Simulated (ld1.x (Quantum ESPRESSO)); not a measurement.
**A TM potential for silicon, from input to tests**

Task: generate the file, and judge it by its errors in other configurations, its logarithmic derivatives, its ghosts and its cutoff.

Program: ld1.x (Quantum ESPRESSO) 7.5. Reference atom: BLYP, scalar-relativistic, spherical and spin-unpolarised. All values are calculated.

### 1 The atom and the settings

The settings as typed:

* element: silicon (Si, Z = 14)
* type: norm-conserving Troullier–Martins (Kleinman–Bylander form)
* frozen core: [Ne]
* valence charge: 4
* reference configuration: 3s2 3p2
* partial waves: 3s (bound): rc 1.25 bohr; 3p (bound): rc 1.95 bohr; 3d channel at 0.3 Ry: rc 1.75 bohr
* local potential: all-electron potential smoothed inside 1.00 bohr (lloc = -1)
* core correction: Bessel-smoothed model core inside 1.15 bohr

The outer shells as boxes (Hund's rule for the drawing; the calculation is spin-unpolarised):

```
[Ne] core
3s [↑↓]
3p [↑ ][↑ ][  ]
```

An earlier all-electron run gives the scale for the radii.

All-electron outer shells of the reference configuration (BLYP, scalar-relativistic, ld1.x):

| shell | level (eV) | outermost node (bohr) | outermost maximum (bohr) |
| --- | --- | --- | --- |
| 2s | -139.30 | 0.15 | 0.45 |
| 2p | -95.56 | – | 0.39 |
| 3s | -10.68 | 0.72 | 1.77 |
| 3p | -3.93 | 0.72 | 2.14 |

### 2 Generating the potential

Si.in

```
 &input
   title='Si', zed=14., rel=1, dft='BLYP', iswitch=3,
   config='[Ne] 3s2 3p2 3d-2',
   nld=3, rlderiv=2.15, eminld=-3.0, emaxld=5.0, deld=0.02
 /
 &inputp
   pseudotype=2, tm=.true., lloc=-1, rcloc=1.00,
   nlcc=.true., new_core_ps=.true., rcore=1.15,
   file_pseudopw='Si.UPF', file_wfcaegen='ae.wfc', file_wfcncgen='nc.wfc', file_beta='beta', file_chi='chi'
 /
3
3S  1  0   2.00   0.00  1.25  1.25  0.0
3P  2  1   2.00   0.00  1.95  1.95  0.0
3D  3  2  -2.00   0.30  1.75  1.75  0.0
 &test
   configts(1)='3s2 3p2'
 /
```

Started as:

```bash
$ ld1.x < Si.in > Si.out
```

The output, Si.out (without the banner and most projector matrices):

```text
     Program LD1 v.7.5
     --------------------------- All-electron run ----------------------------

     Si
     scalar relativistic calculation

     atomic number is 14.00
     dft =BLYP   lsd =0 sic =0 latt =0  beta=0.20 tr2=1.0E-14
     Exchange-correlation= BLYP
                           (   1   3   1   3   0   0   0)
     mesh =1141 r(mesh) = 100.57892 a.u. xmin = -7.00 dx = 0.01250
     1 Ry =  13.60569312 eV, c = 137.03599908

     n l     nl                  e(Ry)          e(Ha)          e(eV)
     1 0     1S 1( 2.00)      -131.3568       -65.6784     -1787.2008
     2 0     2S 1( 2.00)       -10.2382        -5.1191      -139.2978
     2 1     2P 1( 6.00)        -7.0236        -3.5118       -95.5606
     3 0     3S 1( 2.00)        -0.7853        -0.3926       -10.6841
     3 1     3P 1( 2.00)        -0.2887        -0.1443        -3.9279

     final scf error:  3.7E-15 reached in  27 iterations

     Etot =    -580.000510 Ry,    -290.000255 Ha,   -7891.308947 eV

     Ekin =     581.484101 Ry,     290.742051 Ha,    7911.494241 eV
     Encl =   -1384.279069 Ry,    -692.139534 Ha,  -18834.076209 eV
     Eh   =     264.424599 Ry,     132.212299 Ha,    3597.679946 eV
     Exc  =     -41.630141 Ry,     -20.815071 Ha,    -566.406925 eV

     normalization and overlap integrals

     s(1S/1S) =  1.000000  <r> =   0.1113  <r2> =    0.0167  r(max) =   0.0723
     s(2S/2S) =  1.000000  <r> =   0.5686  <r2> =    0.3867  r(max) =   0.4543
     s(2P/2P) =  1.000000  <r> =   0.5379  <r2> =    0.3656  r(max) =   0.3861
     s(3S/3S) =  1.000000  <r> =   2.1535  <r2> =    5.4196  r(max) =   1.7744
     s(3P/3P) =  1.000000  <r> =   2.8154  <r2> =    9.6010  r(max) =   2.1403

     ------------------------ End of All-electron run ------------------------

     --------------------- Generating NC pseudopotential ---------------------

      Generating local potential from pseudized AE potential:
      Matching radius rcloc =   1.0000

      Local pseudo, rcloc= 1.011 Estimated cut-off energy=    23.39 Ry

      Computing core charge for nlcc:

       r > 1.16 : true rho core
      Core charge pseudized with two Bessel functions
      Integrated core pseudo-charge :   3.85

      Wfc   3S  rcut= 1.235  Using Troullier-Martins method

      Wfc   3P  rcut= 1.937  Using Troullier-Martins method

      Wfc   3D  rcut= 1.752  Using Troullier-Martins method

     ------------------- End of pseudopotential generation -------------------

     [... the all-electron block is printed once more ...]


     Computing logarithmic derivative in   2.15375
     Computing logarithmic derivative in   2.15375
     Computing the partial wave expansion
     R is outside the sphere for l=    0 j= 0.00
     R is outside the sphere for l=    1 j= 0.00
     R is outside the sphere for l=    2 j= 0.00

     ---------------------- Testing the pseudopotential ----------------------

     Si
     scalar relativistic calculation

     atomic number is 14.00   valence charge is  4.00
     dft =BLYP   lsd =0 sic =0 latt =0  beta=0.20 tr2=1.0E-14
     mesh =1141 r(mesh) = 100.57892 xmin = -7.00 dx = 0.01250

     n l     nl             e AE (Ry)        e PS (Ry)    De AE-PS (Ry)
     1 0     3S   1( 2.00)       -0.78527       -0.78526       -0.00001
     2 1     3P   1( 2.00)       -0.28870       -0.28870        0.00000

     eps = 5.1E-15  iter =  5

     Etot =    -580.000510 Ry,    -290.000255 Ha,   -7891.308947 eV
     Etotps =   -13.775358 Ry,      -6.887679 Ha,    -187.423292 eV

     Ekin =       2.667797 Ry,       1.333898 Ha,      36.297223 eV
     Encl =     -15.853052 Ry,      -7.926526 Ha,    -215.691759 eV
     Ehrt =       5.863641 Ry,       2.931820 Ha,      79.778895 eV
     Ecxc =      -8.452635 Ry,      -4.226318 Ha,    -115.003961 eV
     (Ecc =      -6.211621 Ry,      -3.105811 Ha,     -84.513416 eV)
     Epseu=       1.998892 Ry,       0.999446 Ha,      27.196310 eV

     ---------------------- End of pseudopotential test ----------------------
```

Run time: 1.2 s. Hardware: 1 thread, shared host. (Generation and the later configuration tests together.)

Partial waves on a coarse radial grid (AE all-electron, PS pseudo):

```csv
r (bohr),3s AE,3s PS,3p AE,3p PS
0.098,0.1291,0.0670,-0.0997,0.0036
0.195,-0.1211,0.1260,-0.2124,0.0140
0.292,-0.2966,0.1715,-0.2597,0.0311
0.390,-0.3439,0.2011,-0.2468,0.0548
0.488,-0.2931,0.2169,-0.1931,0.0844
0.585,-0.1864,0.2259,-0.1174,0.1190
0.682,-0.0537,0.2374,-0.0314,0.1581
0.780,0.0864,0.2604,0.0577,0.2012
0.878,0.2202,0.3024,0.1440,0.2469
0.975,0.3396,0.3662,0.2237,0.2937
1.072,0.4428,0.4468,0.2961,0.3408
1.170,0.5295,0.5296,0.3610,0.3874
1.268,0.5991,0.5991,0.4175,0.4318
1.365,0.6523,0.6523,0.4655,0.4725
1.463,0.6917,0.6917,0.5063,0.5092
1.560,0.7181,0.7181,0.5395,0.5405
1.658,0.7335,0.7335,0.5663,0.5666
1.755,0.7392,0.7392,0.5867,0.5867
1.852,0.7367,0.7367,0.6015,0.6015
1.950,0.7274,0.7274,0.6114,0.6114
2.047,0.7128,0.7128,0.6168,0.6168
2.145,0.6937,0.6937,0.6184,0.6184
2.242,0.6715,0.6715,0.6166,0.6166
2.340,0.6465,0.6465,0.6121,0.6121
2.438,0.6198,0.6198,0.6050,0.6050
2.535,0.5923,0.5923,0.5961,0.5961
```

### 3 Transferability test

Si.test.in

```
 &input
   title='Si', zed=14., rel=1, dft='BLYP', iswitch=2,
   config='[Ne] 3s2 3p2 3d-2'
 /
 &test
   file_pseudo='Si.UPF', nconf=8,
   configts(1)='3s2 3p2',
   configts(2)='3s2 3p1',
   configts(3)='3s2 3p0',
   configts(4)='3s1 3p0',
   configts(5)='3s2 3p1.5',
   configts(6)='3s1 3p2',
   configts(7)='3s0 3p4',
   configts(8)='3s2 3p2.3'
 /
```

Started as:

```bash
$ ld1.x < Si.test.in > Si.test.out
```

Si.test.out, the pseudopotential blocks:

```text
     ---------------------- Testing the pseudopotential ----------------------

     Si
     scalar relativistic calculation

     atomic number is 14.00   valence charge is  4.00
     dft =BLYP   lsd =0 sic =0 latt =0  beta=0.20 tr2=1.0E-14
     mesh =1141 r(mesh) = 100.57892 xmin = -7.00 dx = 0.01250

     n l     nl             e AE (Ry)        e PS (Ry)    De AE-PS (Ry)
     1 0     3S   1( 2.00)       -0.78527       -0.78526       -0.00001
     2 1     3P   1( 2.00)       -0.28870       -0.28870       -0.00000

     eps = 3.4E-15  iter =  4

     Etot =    -580.000510 Ry,    -290.000255 Ha,   -7891.308947 eV
     Etotps =   -13.775357 Ry,      -6.887679 Ha,    -187.423284 eV

     Ekin =       2.667797 Ry,       1.333899 Ha,      36.297232 eV
     Encl =     -15.853052 Ry,      -7.926526 Ha,    -215.691762 eV
     Ehrt =       5.863641 Ry,       2.931820 Ha,      79.778896 eV
     Ecxc =      -8.452635 Ry,      -4.226318 Ha,    -115.003962 eV
     (Ecc =      -6.211621 Ry,      -3.105811 Ha,     -84.513416 eV)
     Epseu=       1.998892 Ry,       0.999446 Ha,      27.196312 eV

     ---------------------- End of pseudopotential test ----------------------

     ---------------------- Testing the pseudopotential ----------------------

     Si
     [...]
     n l     nl             e AE (Ry)        e PS (Ry)    De AE-PS (Ry)
     1 0     3S   1( 2.00)       -1.38964       -1.38633       -0.00331
     2 1     3P   1( 1.00)       -0.84651       -0.84447       -0.00204

     eps = 1.6E-15  iter = 10

     Etot =    -579.442707 Ry,    -289.721353 Ha,   -7883.719654 eV
     Etotps =   -13.218248 Ry,      -6.609124 Ha,    -179.843421 eV
     dEtot_ae =       0.557803 Ry
     dEtot_ps =       0.557110 Ry,   Delta E=       0.000693 Ry

     [...]
     ---------------------- End of pseudopotential test ----------------------

     ---------------------- Testing the pseudopotential ----------------------

     Si
     [...]
     n l     nl             e AE (Ry)        e PS (Ry)    De AE-PS (Ry)
     1 0     3S   1( 2.00)       -2.09326       -2.07979       -0.01346  !
     2 1     3P   1( 0.00)       -1.50316       -1.49276       -0.01040  !

     eps = 5.1E-15  iter = 13

     Etot =    -578.274858 Ry,    -289.137429 Ha,   -7867.830258 eV
     Etotps =   -12.055763 Ry,      -6.027882 Ha,    -164.027017 eV
     dEtot_ae =       1.725652 Ry
     dEtot_ps =       1.719594 Ry,   Delta E=       0.006058 Ry

     [...]
     ---------------------- End of pseudopotential test ----------------------

     ---------------------- Testing the pseudopotential ----------------------

     Si
     [...]
     n l     nl             e AE (Ry)        e PS (Ry)    De AE-PS (Ry)
     1 0     3S   1( 1.00)       -2.91282       -2.88486       -0.02796  !
     2 1     3P   1( 0.00)       -2.27323       -2.24088       -0.03235  !

     eps = 2.9E-15  iter = 14

     Etot =    -575.775618 Ry,    -287.887809 Ha,   -7833.826361 eV
     Etotps =    -9.577915 Ry,      -4.788957 Ha,    -130.314171 eV
     dEtot_ae =       4.224892 Ry
     dEtot_ps =       4.197442 Ry,   Delta E=       0.027450 Ry

     [...]
     ---------------------- End of pseudopotential test ----------------------

     ---------------------- Testing the pseudopotential ----------------------

     Si
     [...]
     n l     nl             e AE (Ry)        e PS (Ry)    De AE-PS (Ry)
     1 0     3S   1( 2.00)       -1.07248       -1.07137       -0.00111
     2 1     3P   1( 1.50)       -0.55296       -0.55239       -0.00057

     eps = 8.8E-15  iter =  8

     Etot =    -579.791461 Ry,    -289.895730 Ha,   -7888.464692 eV
     Etotps =   -13.566413 Ry,      -6.783206 Ha,    -184.580449 eV
     dEtot_ae =       0.209049 Ry
     dEtot_ps =       0.208945 Ry,   Delta E=       0.000104 Ry

     [...]
     ---------------------- End of pseudopotential test ----------------------

     ---------------------- Testing the pseudopotential ----------------------

     Si
     [...]
     n l     nl             e AE (Ry)        e PS (Ry)    De AE-PS (Ry)
     1 0     3S   1( 1.00)       -1.44461       -1.44146       -0.00314
     2 1     3P   1( 2.00)       -0.89201       -0.88898       -0.00304

     eps = 3.2E-15  iter = 10

     Etot =    -578.894762 Ry,    -289.447381 Ha,   -7876.264480 eV
     Etotps =   -12.671169 Ry,      -6.335585 Ha,    -172.400040 eV
     dEtot_ae =       1.105748 Ry
     dEtot_ps =       1.104188 Ry,   Delta E=       0.001560 Ry

     [...]
     ---------------------- End of pseudopotential test ----------------------

     ---------------------- Testing the pseudopotential ----------------------

     Si
     [...]
     n l     nl             e AE (Ry)        e PS (Ry)    De AE-PS (Ry)
     1 0     3S   1( 0.00)       -0.89070       -0.89343        0.00273
     2 1     3P   1( 4.00)       -0.36881       -0.36835       -0.00047

     eps = 4.2E-15  iter = 10

     Etot =    -578.980716 Ry,    -289.490358 Ha,   -7877.433941 eV
     Etotps =   -12.754220 Ry,      -6.377110 Ha,    -173.529998 eV
     dEtot_ae =       1.019794 Ry
     dEtot_ps =       1.021138 Ry,   Delta E=      -0.001344 Ry

     [...]
     ---------------------- End of pseudopotential test ----------------------

     ---------------------- Testing the pseudopotential ----------------------

     Si
     [...]
     n l     nl             e AE (Ry)        e PS (Ry)    De AE-PS (Ry)
     1 0     3S   1( 2.00)       -0.63124       -0.63154        0.00029
     2 1     3P   1( 2.30)       -0.14759       -0.14768        0.00009

     eps = 9.3E-16  iter = 10

     Etot =    -580.065575 Ry,    -290.032787 Ha,   -7892.194203 eV
     Etotps =   -13.840445 Ry,      -6.920222 Ha,    -188.308842 eV
     dEtot_ae =      -0.065065 Ry
     dEtot_ps =      -0.065087 Ry,   Delta E=       0.000022 Ry

     [...]
     ---------------------- End of pseudopotential test ----------------------
```

The tests as a table, with energies relative to 3s2 3p2.

```csv
valence configuration,charge,ΔE all-electron (eV),error AE − PS (meV)
3s2 3p1,+1,7.589,+9.4
3s2 3p0,+2,23.479,+82
3s1 3p0,+3,57.483,+373
3s2 3p1.5,+0.5,2.844,+1.4
3s1 3p2,+1,15.044,+21
3s0 3p4,0,13.875,-18
3s2 3p2.3,-0.3,-0.885,+0.3
```

### 4 Logarithmic derivatives

Taken from the files of the generation run. The phase is arctan(r·u′/u) with u = r·R, unwrapped, with energies in Ry. A pole is an energy at which the radial function vanishes at the test radius. The pseudo phase is shifted by a multiple of π to meet the all-electron one at the reference energy. Levels narrower than the energy grid can be missing from the poles. The last column is the largest difference on the grid between −1 and +1 Ry.

```tsv
channel	radius (bohr)	reference (Ry)	poles AE	poles PS	window around the reference with phases within 0.05 rad (Ry)	largest difference near zero (rad)
s	2.15	-0.79	1.32	-0.16, 1.68	below -0.3	3.100
p	2.15	-0.29	2.27	2.06	below 2.9	0.011
d	2.15	0.30	3.07	3.10	the whole range	0.001
```

Phases (rad) along the scan:

```csv
E (Ry),s AE,s PS,d AE,d PS
-3.00,1.190,1.184,1.311,1.311
-2.52,1.114,1.106,1.289,1.289
-2.04,0.981,0.969,1.262,1.262
-1.56,0.696,0.680,1.225,1.225
-1.08,-0.002,-0.011,1.173,1.173
-0.60,-0.856,-0.861,1.092,1.092
-0.12,-1.240,-3.074,0.950,0.950
0.36,-1.411,-4.496,0.650,0.650
0.84,-1.506,-4.607,-0.057,-0.056
1.32,-1.571,-4.675,-0.871,-0.870
1.80,-1.620,-4.723,-1.247,-1.245
2.28,-1.663,-4.763,-1.421,-1.419
2.76,-1.705,-4.798,-1.522,-1.519
3.24,-1.749,-4.832,-1.594,-1.590
3.72,-1.802,-4.867,-1.654,-1.649
4.20,-1.871,-4.907,-1.714,-1.706
4.68,-1.975,-4.956,-1.783,-1.769
```

### 5 Cutoff and ghost test in a Bessel basis

This step uses the generator's waves and projectors in a separate script. Basis: spherical Bessel functions vanishing at 20 bohr, q² up to the cutoff; potential fixed at the reference.

All-electron valence levels (Ry): 3s -0.7853, 3p -0.2887. The lowest levels of each channel (Ry) by cutoff; the last column sums, over occupied levels, occupation times the distance from the level at 400 Ry. A positive value at high cutoff is not a bound level.

```csv
cutoff (Ry),s #1,p #1,d #1,f #1,Σ f·Δε (mRy)
8,-0.7235,-0.2881,0.0490,0.1017,124.8
15,-0.7655,-0.2885,0.0488,0.1017,39.9
25,-0.7703,-0.2887,0.0487,0.1017,30.0
40,-0.7777,-0.2887,0.0487,0.1017,15.0
50,-0.7824,-0.2887,0.0487,0.1017,5.7
70,-0.7831,-0.2887,0.0487,0.1017,4.2
100,-0.7847,-0.2887,0.0487,0.1017,1.1
110,-0.7848,-0.2887,0.0487,0.1017,1.0
140,-0.7849,-0.2887,0.0487,0.1017,0.6
400,-0.7853,-0.2887,0.0487,0.1017,0.0
```

The sum stays within 10 mRy from 50 Ry and within 1 mRy from 110 Ry. The sum leaves out empty levels, which can need more. Ghost test: no level below the all-electron spectrum of its channel (s, p, d, f tested).

### 6 Summary of results

| quantity | value |
| --- | --- |
| cutoffs for 10 and 1 mRy, occupied levels | 50 Ry and 110 Ry |
| bound ghosts | none below the valence levels; a pole at negative energy in s is suspect |
| largest test error (AE − PS) | +373 meV, for 3s1 3p0 |
| largest phase difference near zero energy, channels read | 3.100 rad |

In words: The worst unpolarised test, 3s1 3p0, is off by 373 meV on 57.5 eV; by total energies transferability rates as poor. That test lies far up in energy; among those under 40 eV, nearer to bonding, the largest error is 82 meV. It counts as of middling hardness, with 50 Ry needed at the looser tolerance. The slowest occupied level is 3s: taken alone it needs 90 Ry to come within 1 mRy, against 8 Ry for 3p. The ghost test, which looks below the valence levels, finds nothing, but the pseudo curve has an extra pole at negative energy (s at -0.16 Ry): a spurious bound state among the atom's levels is likely, and the file can't be cleared. Near zero energy the largest phase difference among the channels read is 3.10 rad, in the s channel. A step near π is an extra or missing state, not a misfit of shape. The pseudo curves have a pole with no partner nearby in the atom's: s at -0.16 Ry.
